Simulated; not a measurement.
# NH3 (ammonia): B3LYP/def2-TZVPPD

What is the electronic atomisation energy of NH3 (ammonia) at B3LYP/def2-TZVPPD? 

The results are computed with an electronic-structure code.

29 further runs of the same task are left out: 29 set aside as unsound or not needed.

## (1) Starting point

NH3: 4 atoms, total charge 0, spin state singlet. As SMILES, `N`. The shape is that of a PBE0-D4/def2-TZVP optimisation.

Bond lengths: N1–H2 1.013 Å, N1–H3 1.013 Å, N1–H4 1.013 Å. Angles: H2–N1–H3 107.1°, H2–N1–H4 107.1°, H3–N1–H4 107.1°.

## (2) A single-point energy at B3LYP/def2-TZVPPD

run.yaml

```yaml
crystal:
  periodic: [false, false, false]
  atoms:
    - {symbol: "N", position_ang: [-0.069910, 0.249470, 0.110930]}
    - {symbol: H, position_ang: [0.490470, -0.301820, 0.749180]}
    - {symbol: H, position_ang: [-0.887480, -0.301940, -0.118910]}
    - {symbol: H, position_ang: [0.466920, 0.354280, -0.741200]}
basis:
  gaussian:
    orbitals: def2-TZVPPD.json
hamiltonian:
  xc: {name: B3LYP}
accuracy: high
output: {orbitals: {seedname: orbitals}}
```

The basis set def2-TZVPPD is read from a file made from the Basis Set Exchange's data (not shown).

The run is started by

```
$ dft run run.yaml --threads 1 --pin off --max-ram 3480MiB --events-out events.jsonl --progress --plain --runs-dir runs
```

Standard output:

```text
Warning: RAYON_NUM_THREADS=1 ignored (pool sized by the plan → 1); use --threads N
Functional definition: B3LYP
  name "B3LYP"
  parameter a0 = 0.2
  parameter ax = 0.72
  parameter ac = 0.81
  exchange = (1 - a0 - ax)*slater_x + ax*b88_x + a0*exact_x
  correlation = (1 - ac)*vwn_rpa_c + ac*lyp_c
1413 factors; integrals over basis functions are off by at most 3.1e-9 eV
mean field evaluation 1: about -1533.4402 eV, gradient 5.9e1 eV
mean field evaluation 2: about -1522.6223 eV, gradient 8.7e1 eV
mean field evaluation 4: about -1539.8996 eV, gradient 5.5e-1 eV
mean field evaluation 8: about -1539.9003 eV, gradient 4.6e-3 eV
mean field evaluation 16: about -1539.9003 eV, gradient 8.9e-8 eV
mean field -1539.90026092 eV, -56.5902908068 hartree, gradient 8.9e-8 eV, S^2 0.000000; 0 other end points of the search recorded, 0 dependent functions left out
reference -1539.90029058 eV, -56.5902918968 hartree; 5, 5 occupied and 83, 83 virtual orbitals, 1413 factors
Total energy: -1539.90029058 eV, -56.5902918968 hartree
```

Wall time 2.2 s (1 thread of Arm Neoverse V1, shared host); peak memory 0.16 GiB.

## (3) The H atom

in.yaml

```yaml
crystal:
  periodic: [false, false, false]
  atoms:
    - {symbol: H, position_ang: [0.000000, 0.000000, 0.000000]}
basis:
  gaussian: {orbitals: def2-TZVPPD.json}
magnetization: {spin_polarized: true, initial_magnetization: 1}
hamiltonian: {xc: {name: B3LYP}}
accuracy: high
```

The basis set def2-TZVPPD is read from a file made from the Basis Set Exchange's data (not shown).

Run the same way, it converges to -0.50215 Eh (log not shown).

## (4) The N atom

in.yaml

```yaml
crystal:
  periodic: [false, false, false]
  atoms:
    - {symbol: "N", position_ang: [0.000000, 0.000000, 0.000000]}
basis:
  gaussian:
    orbitals: def2-TZVPPD.json
magnetization:
  spin_polarized: true
  initial_magnetization: 3
hamiltonian:
  xc: {name: B3LYP}
accuracy: high
```

The basis set def2-TZVPPD is read from a file made from the Basis Set Exchange's data (not shown).

Run the same way, it converges to -54.60405 Eh (log not shown).

## (5) What came out

Level: B3LYP/def2-TZVPPD.

| quantity | value |
| --- | --- |
| molecule: total energy | -56.59029 Eh |
| molecule: HOMO energy | -7.45 eV |
| molecule: LUMO energy | -0.01 eV |
| molecule: HOMO–LUMO gap | 7.45 eV |
| H atom: total energy | -0.50215 Eh |
| H atom: ⟨S²⟩ | 0.750 |
| N atom: total energy | -54.60405 Eh |
| N atom: ⟨S²⟩ | 3.754 |
| electronic atomisation energy | 13.056 eV |

In words: Taking the molecule apart into free atoms costs 13.06 eV (301 kcal/mol), before zero-point energy and without spin-orbit coupling.
